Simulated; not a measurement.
# Zr2WO3: a trial structure relaxed, part 3 of 3

Aim: relax Zr2WO3 from this start, LaAl3Pd2 type (P6/mmm, No. 191), and see where it ends.

DFT PBE, scalar-relativistic, plane waves, PAW. Earlier steps stand in the parts before.

## Step 4: The relaxation (candidate A)

input.yaml reads:

```yaml
crystal:
  lattice:
    - [5.5430719004, 0.0, 0.0]
    - [-2.7715359502, 4.8004410807, 0.0]
    - [0.0, 0.0, 2.9968287389]
  atoms:
    - { symbol: Zr, position: [0.3333333333, 0.6666666667, 0.0] }
    - { symbol: Zr, position: [0.6666666667, 0.3333333333, 0.0] }
    - { symbol: W, position: [0.0, 0.0, 0.0] }
    - { symbol: O, position: [0.5, 0.0, 0.5] }
    - { symbol: O, position: [0.5, 0.5, 0.5] }
    - { symbol: O, position: [0.0, 0.5, 0.5] }
basis:
  ecutwfc: 420
kpoints:
  mp_grid: { grid: [12, 12, 12] }
hamiltonian:
  xc: pbe
scf:
  occupations: { method: gaussian, width: 0.1 }
output:
  forces: true
  stress: true
  eigenvalues: true
relax:
  adjacent_minimum: "off"
  f_tol: 0.01
  max_steps: 80
  cell: { stress_tol: 0.05 }
```

On the command line:

```sh
> dft run input.yaml --threads 1 --pin off --max-ram 2560MiB --backend cpu --events-out ev --progress --plain --runs-dir out
```

Log:

```text
Warning: RAYON_NUM_THREADS=1 ignored (pool sized by the plan → 1); use --threads N
Engine: dft, aarch64-unknown-linux-gnu
Pseudopotentials: kind: paw
Pseudopotential: Zr, paw, valence charge 12, recommended cutoff 420 eV (normal), Zr.paw
Pseudopotential: W, paw, valence charge 14, recommended cutoff 420 eV (normal), W.paw
Pseudopotential: O, paw, valence charge 6, recommended cutoff 420 eV (normal), O.paw
Functional definition: PBE
  parameter kappa = 0.804
  parameter beta = 0.06672455060314922
  exchange = pbe_x(kappa = kappa, mu = beta*pi^2/3)
  correlation = pbe_c(beta = beta)
Crystal: 6 atoms, lattice volume = 79.743 Å³
Basis set: ecut = 420 eV, 1559 PW (Γ), exchange–correlation on 80×80×48 points (8 copies of the dense FFT grid, shifted against one another)
Bands: 34, of which v1, the nominal top of the filled ones, is band 28 counted from 1 (27 counted from 0)
Symmetry: 24 space group operations
Space group: P6/mmm (ITA 191), of the structure as read, at distance tolerance 4.3e-5 Å
k-points: 133 of 1728
Non-local potential: Zr, projectors of the file, l = 0: 3, l = 1: 2, l = 2: 2, l = 3: 2
Non-local potential: W, projectors of the file, l = 0: 3, l = 1: 2, l = 2: 2, l = 3: 1
Non-local potential: O, projectors of the file, l = 0: 2, l = 1: 2, l = 2: 1
PAW form: soft (Blöchl's): semilocal exchange-correlation on the pseudo side does not see the compensation charge
PAW one-centre angular grid: Zr, 590 points (default); XC on 64 Gauss nodes
PAW one-centre angular grid: W, 590 points (default); XC on 64 Gauss nodes
PAW one-centre angular grid: O, 110 points (default); XC on 64 Gauss nodes
Initial density: superposition of atomic densities (neutral atoms: chi_scale 0, normalization atom), corrected by the library's trained network
Initial wavefunctions: pseudopotential atomic-orbital guess
Functional: x = pbe(κ = 0.804, μ = 0.2195149727645171), c = pbe(β = 0.06672455060314922)
SCF iter   1: F=—  HF=-20456.354601 eV  |F-HF|=—  |Δ(HF+E_count)|=         —  Δρ=1.17e-2  dr2=1.66e-1  ethr=1.77e-3  ⟨swp⟩=4.2  Hψ=18182  notcnv=0
preconditioner: auto → Kerker (q_TF=auto, 2.572 Å⁻¹)  [metal: Δε(μ)=0.015 eV  Ē_g=8.991 eV  σ=0.100 eV  W_gap=0.08  n_scr=26 (ndim 8)  ℏωp=23.5 eV  f_vac=0.000  D(μ)=4.75/eV (n_scr^D=44)]
SCF iter   2: F=—  HF=-20456.335421 eV  |F-HF|=—  |Δ(HF+E_count)|=   1.92e-2  Δρ=5.64e-3  dr2=4.21e-2  ethr=2.97e-4  ⟨swp⟩=1.0  Hψ=5586  notcnv=0
SCF iter   3: F=—  HF=-20456.330805 eV  |F-HF|=—  |Δ(HF+E_count)|=   4.62e-3  Δρ=9.68e-4  dr2=1.48e-3  ethr=7.52e-5  ⟨swp⟩=2.0  Hψ=4831  notcnv=0
SCF iter   4: F=—  HF=-20456.330620 eV  |F-HF|=—  |Δ(HF+E_count)|=   1.85e-4  Δρ=2.82e-4  dr2=1.06e-4  ethr=2.65e-6  ⟨swp⟩=2.0  Hψ=5079  notcnv=0
SCF iter   5: F=—  HF=-20456.330602 eV  |F-HF|=—  |Δ(HF+E_count)|=   1.74e-5  Δρ=7.88e-5  dr2=5.58e-6  ethr=1.90e-7  ⟨swp⟩=2.0  Hψ=5596  notcnv=0
SCF iter   6: F=—  HF=-20456.330634 eV  |F-HF|=—  |Δ(HF+E_count)|=   3.14e-5  Δρ=1.71e-5  dr2=1.55e-7  ethr=9.97e-9  ⟨swp⟩=2.2  Hψ=6492  notcnv=0  defer=5
SCF iter   7: F=-20456.330634 eV  HF=-20456.330634 eV  |F-HF|=3.53e-10  |Δ(HF+E_count)|=   7.90e-8  Δρ=3.19e-6  dr2=7.61e-9  ethr=1.79e-10  ⟨swp⟩=8.6  Hψ=17099  notcnv=0
SCF 1 converged in 7 iterations: F = -20456.330634 eV  dr2 = 7.61e-9
relax step   1: F+E_penalty+E_count = -20456.33063383 eV  Δ(F+E_penalty+E_count) = +0.000e0 eV  max|allowed force component| = 1.214e-17 eV/Å  Δτ_max = 0.0000 Å  P = +0.302 GPa  Ω = 79.743 Å³  (7 SCF iters, dr2 threshold 1.00e-7 eV, accepted)
Crystal: 6 atoms, lattice volume = 79.906 Å³
Initial density: handed on by an earlier stage of this run
Initial wavefunctions: those handed on with the density
iter 1 solved again at ethr=5.70e-8 eV; its pass at ethr=3.10e-3 eV (dr2=3.19e-5 eV) is discarded
SCF iter   1: F=—  HF=-20456.330258 eV  |F-HF|=—  |Δ(HF+E_count)|=         —  Δρ=1.88e-4  dr2=2.66e-5  ethr=5.70e-8  ⟨swp⟩=2.0  Hψ=21808  notcnv=0
preconditioner: auto → Kerker (q_TF=auto, 2.571 Å⁻¹)  [metal: Δε(μ)=0.013 eV  Ē_g=8.947 eV  σ=0.100 eV  W_gap=0.07  n_scr=26 (ndim 8)  ℏωp=23.5 eV  f_vac=0.000  D(μ)=4.65/eV (n_scr^D=44)]
SCF iter   2: F=—  HF=-20456.330285 eV  |F-HF|=—  |Δ(HF+E_count)|=   2.68e-5  Δρ=9.36e-5  dr2=8.35e-6  ethr=4.75e-8  ⟨swp⟩=1.1  Hψ=4608  notcnv=0
SCF iter   3: F=—  HF=-20456.330283 eV  |F-HF|=—  |Δ(HF+E_count)|=   2.37e-6  Δρ=2.61e-5  dr2=6.25e-7  ethr=1.49e-8  ⟨swp⟩=2.2  Hψ=6369  notcnv=0
iter 4 did not close the SCF: its close was put off for the readings that it lacked (scf_convergence_deferred on its scf_iter line)
SCF iter   4: F=-20456.330283 eV  HF=-20456.330283 eV  |F-HF|=2.77e-9  |Δ(HF+E_count)|=   8.22e-8  Δρ=7.92e-6  dr2=4.14e-8  ethr=1.12e-9  ⟨swp⟩=2.0  Hψ=6294  notcnv=0
iter 5 did not close the SCF: its close was put off for the readings that it lacked (scf_convergence_deferred on its scf_iter line)
SCF iter   5: F=-20456.330283 eV  HF=-20456.330283 eV  |F-HF|=5.09e-10  |Δ(HF+E_count)|=   8.81e-9  Δρ=1.46e-6  dr2=1.48e-9  ethr=7.39e-11  ⟨swp⟩=2.7  Hψ=6723  notcnv=0
SCF iter   6: F=-20456.330283 eV  HF=-20456.330283 eV  |F-HF|=3.64e-12  |Δ(HF+E_count)|=  7.46e-10  Δρ=4.06e-7  dr2=1.08e-10  ethr=2.65e-12  ⟨swp⟩=1.1  Hψ=11494  notcnv=0
SCF 2 converged in 6 iterations: F = -20456.330283 eV  dr2 = 1.08e-10
relax step   2: F+E_penalty+E_count = -20456.33028282 eV  Δ(F+E_penalty+E_count) = +3.510e-4 eV  max|allowed force component| = 8.674e-18 eV/Å  Δτ_max = 0.0000 Å  P = -0.116 GPa  Ω = 79.906 Å³  energy of the carried Pulay correction = -4.524e-4 eV  (6 SCF iters, dr2 threshold 4.32e-7 eV, accepted)
Crystal: 6 atoms, lattice volume = 79.853 Å³
iter 1 solved again at ethr=3.61e-8 eV; its pass at ethr=3.10e-3 eV (dr2=2.02e-5 eV) is discarded
SCF iter   1: F=—  HF=-20456.330428 eV  |F-HF|=—  |Δ(HF+E_count)|=         —  Δρ=1.35e-4  dr2=2.23e-5  ethr=3.61e-8  ⟨swp⟩=2.0  Hψ=21808  notcnv=0
preconditioner: auto → Kerker (q_TF=auto, 2.572 Å⁻¹)  [metal: Δε(μ)=0.007 eV  Ē_g=8.951 eV  σ=0.100 eV  W_gap=0.04  n_scr=26 (ndim 8)  ℏωp=23.5 eV  f_vac=0.000  D(μ)=4.65/eV (n_scr^D=44)]
SCF iter   2: F=—  HF=-20456.330457 eV  |F-HF|=—  |Δ(HF+E_count)|=   2.89e-5  Δρ=6.74e-5  dr2=6.74e-6  ethr=3.61e-8  ⟨swp⟩=1.0  Hψ=4522  notcnv=0
SCF iter   3: F=—  HF=-20456.330456 eV  |F-HF|=—  |Δ(HF+E_count)|=   1.36e-6  Δρ=1.17e-5  dr2=1.71e-7  ethr=1.20e-8  ⟨swp⟩=1.9  Hψ=4798  notcnv=0
iter 4 did not close the SCF: its close was put off for the readings that it lacked (scf_convergence_deferred on its scf_iter line)
SCF iter   4: F=-20456.330455 eV  HF=-20456.330455 eV  |F-HF|=1.16e-10  |Δ(HF+E_count)|=   4.45e-8  Δρ=3.55e-6  dr2=8.00e-9  ethr=3.06e-10  ⟨swp⟩=2.0  Hψ=4981  notcnv=0
iter 5 did not close the SCF: its close was put off for the readings that it lacked (scf_convergence_deferred on its scf_iter line)
SCF iter   5: F=-20456.330455 eV  HF=-20456.330455 eV  |F-HF|=6.18e-11  |Δ(HF+E_count)|=  5.46e-10  Δρ=7.71e-7  dr2=4.12e-10  ethr=1.43e-11  ⟨swp⟩=2.0  Hψ=6104  notcnv=0
SCF iter   6: F=-20456.330455 eV  HF=-20456.330455 eV  |F-HF|=3.64e-11  |Δ(HF+E_count)|=  7.64e-11  Δρ=3.05e-7  dr2=5.67e-11  ethr=1.00e-12  ⟨swp⟩=1.9  Hψ=12214  notcnv=0
SCF 3 converged in 6 iterations: F = -20456.330455 eV  dr2 = 5.67e-11
relax step   3: F+E_penalty+E_count = -20456.33045547 eV  Δ(F+E_penalty+E_count) = -1.726e-4 eV  max|allowed force component| = 2.853e-17 eV/Å  Δτ_max = 0.0000 Å  P = +0.002 GPa  Ω = 79.853 Å³  energy of the carried Pulay correction = -2.984e-4 eV  (6 SCF iters, dr2 threshold 3.88e-8 eV, accepted)
Initial wavefunctions: pseudopotential atomic-orbital guess (no wavefunctions were taken with the density)
iter 1 solved again at ethr=5.28e-8 eV; its pass at ethr=3.10e-3 eV (dr2=2.96e-5 eV) is discarded
SCF iter   1: F=—  HF=-20456.330732 eV  |F-HF|=—  |Δ(HF+E_count)|=         —  Δρ=1.03e-5  dr2=1.30e-8  ethr=5.28e-8  ⟨swp⟩=3.0  Hψ=31545  notcnv=0
preconditioner: auto → Kerker (q_TF=auto, 2.572 Å⁻¹)  [metal: Δε(μ)=0.006 eV  Ē_g=8.951 eV  σ=0.100 eV  W_gap=0.03  n_scr=26 (ndim 8)  ℏωp=23.5 eV  f_vac=0.000  D(μ)=4.65/eV (n_scr^D=44)]
SCF iter   2: F=—  HF=-20456.330765 eV  |F-HF|=—  |Δ(HF+E_count)|=   3.31e-5  Δρ=5.03e-6  dr2=2.57e-9  ethr=2.33e-11  ⟨swp⟩=2.5  Hψ=8422  notcnv=0
SCF iter   3: F=—  HF=-20456.330765 eV  |F-HF|=—  |Δ(HF+E_count)|=   6.00e-9  Δρ=1.15e-6  dr2=1.55e-10  ethr=4.59e-12  ⟨swp⟩=2.0  Hψ=6121  notcnv=0
iter 4 did not close the SCF: its close was put off for the readings that it lacked (scf_convergence_deferred on its scf_iter line)
SCF iter   4: F=-20456.330765 eV  HF=-20456.330765 eV  |F-HF|=0.00e0  |Δ(HF+E_count)|=  3.27e-10  Δρ=5.04e-8  dr2=9.35e-13  ethr=1.00e-12  ⟨swp⟩=2.0  Hψ=5137  notcnv=0
iter 5 did not close the SCF: its close was put off for the readings that it lacked (scf_convergence_deferred on its scf_iter line)
SCF iter   5: F=-20456.330765 eV  HF=-20456.330765 eV  |F-HF|=7.28e-12  |Δ(HF+E_count)|=  3.64e-12  Δρ=9.58e-9  dr2=5.83e-14  ethr=1.00e-12  ⟨swp⟩=1.0  Hψ=4522  notcnv=0
iter 6 did not close the SCF: its close was put off for the readings that it lacked (scf_convergence_deferred on its scf_iter line)
SCF iter   6: F=-20456.330765 eV  HF=-20456.330765 eV  |F-HF|=3.64e-12  |Δ(HF+E_count)|=  3.64e-12  Δρ=2.18e-9  dr2=3.12e-15  ethr=1.00e-12  ⟨swp⟩=1.0  Hψ=4522  notcnv=0
iter 7 did not close the SCF: its close was put off for the readings that it lacked (scf_convergence_deferred on its scf_iter line)
SCF iter   7: F=-20456.330765 eV  HF=-20456.330765 eV  |F-HF|=3.64e-12  |Δ(HF+E_count)|=    0.00e0  Δρ=7.16e-10  dr2=3.83e-16  ethr=1.00e-12  ⟨swp⟩=1.0  Hψ=4522  notcnv=0
SCF iter   8: F=-20456.330765 eV  HF=-20456.330765 eV  |F-HF|=1.09e-11  |Δ(HF+E_count)|=  3.64e-12  Δρ=1.84e-10  dr2=2.49e-17  ethr=1.00e-12  ⟨swp⟩=1.1  Hψ=9586  notcnv=0
SCF 4 converged in 8 iterations: F = -20456.330765 eV  dr2 = 2.49e-17
relax step   4: F+E_penalty+E_count = -20456.33076529 eV  Δ(F+E_penalty+E_count) = -3.098e-4 eV  max|allowed force component| = 2.756e-17 eV/Å  Δτ_max = 0.0000 Å  P = +0.009 GPa  Ω = 79.853 Å³  stress off target by 1.71e-2 GPa  SCF on the basis re-selected at this cell (its energy is not comparable with the rows above)  (8 SCF iters)
basis re-selected at this cell: Δ(F+E_penalty+E_count) = -3.098e-4 eV, ΔP = +0.007 GPa vs the last step (what re-selecting the basis moved, of the pressure what is left beyond the Pulay correction that the steps carried, after the strain that the cell walked since its last selection, with what the two solves' SCF thresholds leave and, on support functions, any second-order correction that the steps lacked; it is no measure of the basis error at this ecutwfc). This SCF's stress stands 1.71e-2 GPa from its target on what of the cell is left free (relax.cell.stress_tol is 5.00e-2 GPa) and its largest allowed force component is 2.76e-17 eV/Å (relax.f_tol is 1.00e-2 eV/Å): within both
SCF converged after 8 iterations
Free energy (F): -20456.330765 eV
Harris-Foulkes:  -20456.330765 eV  (|F-HF|=1.09e-11)
Internal energy: -20456.307523 eV  (E = F + TS)
E sigma→0 (E₀):  -20456.319144 eV
Entropy (-TS):   -0.023242 eV (-3.874 meV/atom)
Fermi energy:    15.572468 eV
--- Per-component energies (eV) ---
  E_band       = -277.847643
  E_kinetic    = 1643.221459
  E_local      = -2790.813792  (includes V_loc(G=0)·N_el)
  E_nonlocal   = 303.925757
  E_hartree    = 929.551305
  E_xc         = -811.117837
  E_vxc        = -902.767551  (∫ρ·V_xc dr)
  E_paw        = -14943.310535  (= ΣΔE_a)
  E_vpaw       = -390.523407  (= ΣTr[D̂ρ^β])
  E_aug_tail   = 0.007281  (compensation charges beyond the density's cutoff)
  E_ewald      = -4787.771161
  E_smearing   = -0.023242  (= −TS)
  E_closure    = 0.000000  (closes the sum)
  Σ components = -20456.330765   (vs F -20456.330765, Δ=0.00e0)
--- Forces (eV/Å), atoms counted from 1 ---
  atom   1  Zr     0.00000000    -0.00000000     0.00000000
  atom   2  Zr    -0.00000000     0.00000000     0.00000000
  atom   3  W      0.00000000    -0.00000000     0.00000000
  atom   4  O     -0.00000000     0.00000000     0.00000000
  atom   5  O      0.00000000     0.00000000     0.00000000
  atom   6  O      0.00000000     0.00000000     0.00000000
  max |Σ_I F_I| component: 2.31e-18 eV/Å
--- Stress (GPa, compression-positive) ---
        0.017097       0.000000       0.000000
       -0.000000       0.017097       0.000000
        0.000000       0.000000      -0.008288
  P = ⅓ Tr σ = 0.0086 GPa (0.086 kbar)
--- Band table (eV; the first three rows and the last of 133) ---
  k-point 0: bands = ["-58.0535", "-34.5386", "-34.4500", "-22.2703", "-22.2256", "-22.2256", "-13.0843", "-13.0843", "-12.4081", "-12.4081", "-12.2179", "-12.0716", "-5.0626", "-3.5614", "-3.5614", "6.7866", "9.0104", "9.0104", "9.2659", "9.2659", "10.8230", "10.8230", "11.0199", "11.0895", "11.6520", "12.8486", "14.9511", "14.9511", "15.6695", "16.9730", "16.9730", "16.9947", "16.9947", "18.0421"]
  k-point 1: bands = ["-58.0523", "-34.5306", "-34.4426", "-22.2951", "-22.2232", "-22.2232", "-13.0592", "-13.0592", "-12.3974", "-12.3974", "-12.3339", "-12.1497", "-4.9333", "-3.6215", "-3.6215", "6.9848", "9.0002", "9.0002", "9.2349", "9.2349", "10.4283", "10.6817", "10.6817", "11.6347", "11.6761", "13.1220", "14.9955", "14.9955", "15.8422", "16.9542", "16.9542", "17.1430", "17.1430", "17.8949"]
  k-point 2: bands = ["-58.0490", "-34.5088", "-34.4224", "-22.3623", "-22.2164", "-22.2164", "-12.9891", "-12.9891", "-12.6332", "-12.3680", "-12.3680", "-12.3579", "-4.5946", "-3.7867", "-3.7867", "7.5303", "8.9062", "8.9062", "9.1658", "9.1658", "9.6853", "10.4314", "10.4314", "11.7427", "12.3777", "13.8225", "15.1184", "15.1184", "16.3412", "16.6386", "16.6386", "17.4894", "17.4894", "17.5933"]
  k-point 132: bands = ["-58.0354", "-34.3784", "-34.3784", "-22.6309", "-22.1881", "-22.1881", "-13.4212", "-13.4212", "-12.7187", "-12.4630", "-12.4630", "-12.2058", "-4.4909", "-3.9090", "-3.9090", "8.4368", "8.4368", "8.7555", "9.0006", "9.0122", "9.0122", "9.6828", "11.0327", "11.0327", "13.2947", "14.8712", "14.8712", "15.0839", "15.0839", "17.4055", "17.4055", "18.4764", "19.2576", "19.4831"]
--- Relaxed structure (3 steps of the walk, 3 accepted, 1 SCFs on fresh bases) ---
  F+E_penalty+E_count = -20456.33076529 eV   max|allowed force component| = 2.756e-17 eV/Å   (the final SCF, on the basis selected at the relaxed cell)
  cell:  # Å, volume = 79.8528 Å³
    - [5.544316885302405, -1.9841893964931207e-33, 0.0]
    - [-2.7721584426512025, 4.801519269302897, 0.0]
    - [0.0, 0.0, 2.9995996877598423]
  atoms:
    - { symbol: Zr, position: [0.3333333333333333, 0.6666666666666667, 0.0] }
    - { symbol: Zr, position: [0.6666666666666667, 0.3333333333333333, 0.0] }
    - { symbol: W, position: [1.1580790773663406e-35, 1.0343399813425895e-35, 0.0] }
    - { symbol: O, position: [0.5, 1.3686720965240287e-35, 0.49999999999999994] }
    - { symbol: O, position: [0.5, 0.5, 0.49999999999999994] }
    - { symbol: O, position: [0.0, 0.5, 0.49999999999999994] }
```

It took 91 s on 1 thread of Arm Neoverse V1, shared host; peak memory 0.56 GiB.

Step by step:

| step | E - E(step 1) (eV/cell) | largest force component (eV/Å) | pressure (GPa) | volume (Å³) |
| --- | --- | --- | --- | --- |
| 1 | 0.0000 | 0.0000 | 0.30 | 79.74 |
| 2 | 0.0004 | 0.0000 | -0.12 | 79.91 |
| 3 | 0.0002 | 0.0000 | 0.00 | 79.85 |
| 4 | -0.0001 | 0.0000 | 0.01 | 79.85 |

Step 1 is the start. Step 4 repeats the geometry before it on a plane-wave basis chosen anew for that cell, so its energy need not be comparable with the rows above.

|  | before | after | change |
| --- | --- | --- | --- |
| a (Å) | 5.543 | 5.544 | 0.0 % |
| b (Å) | 5.543 | 5.544 | 0.0 % |
| c (Å) | 2.997 | 3.000 | +0.1 % |
| volume (Å³/atom) | 13.29 | 13.31 | +0.1 % |
| shortest distance (Å) | 2.192 | 2.193 | +0.1 % |
| space group (0.01 Å) | P6/mmm | P6/mmm | same |

Forces and stress were held to the start's 24 operations: a distortion of lower symmetry was not tested.

## Step 5: Changing settings: mp_grid.grid [6, 6, 6]

input.yaml reads:

```yaml
crystal:
  lattice:
    - [5.5443168853, 0.0, 0.0]
    - [-2.7721584427, 4.8015192693, 0.0]
    - [0.0, 0.0, 2.9995996878]
  atoms:
    - { symbol: Zr, position: [0.3333333333, 0.6666666667, 0.0] }
    - { symbol: Zr, position: [0.6666666667, 0.3333333333, 0.0] }
    - { symbol: W, position: [0.0, 0.0, 0.0] }
    - { symbol: O, position: [0.5, 0.0, 0.5] }
    - { symbol: O, position: [0.5, 0.5, 0.5] }
    - { symbol: O, position: [0.0, 0.5, 0.5] }
basis:
  ecutwfc: 420
kpoints:
  mp_grid: { grid: [6, 6, 6] }
hamiltonian:
  xc: pbe
scf:
  occupations: { method: gaussian, width: 0.1 }
output:
  forces: true
  eigenvalues: true
  stress: true
```

On the command line:

```sh
> dft run input.yaml --threads 1 --pin off --max-ram 2560MiB --backend cpu --events-out ev --progress --plain --runs-dir out
```

Log (excerpt; [...] marks lines left out):

```text
Warning: RAYON_NUM_THREADS=1 ignored (pool sized by the plan → 1); use --threads N
[...]
Pseudopotentials: kind: paw
Pseudopotential: Zr, paw, valence charge 12, recommended cutoff 420 eV (normal), Zr.paw
Pseudopotential: W, paw, valence charge 14, recommended cutoff 420 eV (normal), W.paw
Pseudopotential: O, paw, valence charge 6, recommended cutoff 420 eV (normal), O.paw
Functional definition: PBE
[...]
Crystal: 6 atoms, lattice volume = 79.853 Å³
[...]
  atom   3  W      0.00000000    -0.00000000     0.00000000
  atom   4  O     -0.00000000     0.00000000     0.00000000
  atom   5  O      0.00000000     0.00000000     0.00000000
  atom   6  O     -0.00000000    -0.00000000     0.00000000
[...]
--- Stress (GPa, compression-positive) ---
       -0.152437      -0.000000       0.000000
       -0.000000      -0.152437       0.000000
        0.000000       0.000000      -0.547147
  P = ⅓ Tr σ = -0.2840 GPa (-2.840 kbar)
--- Band table (eV; the first three rows and the last of 28) ---
[...]
```

Run time: 5.1 s. Hardware: 1 thread of Arm Neoverse V1, shared host; peak memory 0.37 GiB.

```tsv
run	ending	energy change	pressure (GPa)	gap (eV)	force (eV/Å)	cycles	time
step 4	converged	0	0.0	0.00	0.00	-	91 s
variant	converged	-1.7 meV/atom	-0.3	0.00	0.00	8	5.1 s
```

Changing the k-point mesh moves the energy by -1.7 meV/atom. The energy is not variational in the mesh, so the sign tells nothing.

## Step 6: Results

What follows sums up all 3 parts.

Formation energies count from the elements, computed with the same settings in runs not shown here.

Rows marked E are candidates relaxed earlier by the same steps.

```
candidate                            start  space group at the end  atoms  volume (Å³/atom)  energy above the lowest (meV/atom)  gap on the mesh (eV)  formation energy (eV/atom)
       E1   Li3CeBi2 type (P-3m1, No. 164)                   P-3m1      6             13.44                                 0.0                  0.00                      -1.528
        A  LaAl3Pd2 type (P6/mmm, No. 191)                  P6/mmm      6             13.31                                41.3                  0.00                      -1.486
```

The lowest is E1, in P-3m1; A follows 41 meV/atom higher. Other structures, not tried here, may lie lower. With -1.53 eV/atom the lowest lies under the elements, which doesn't yet make it stable against other compounds of them. Spin-orbit coupling is left out for W. A spin-polarised run here lost its starting moments, which speaks against magnetism, though one start doesn't rule it out.
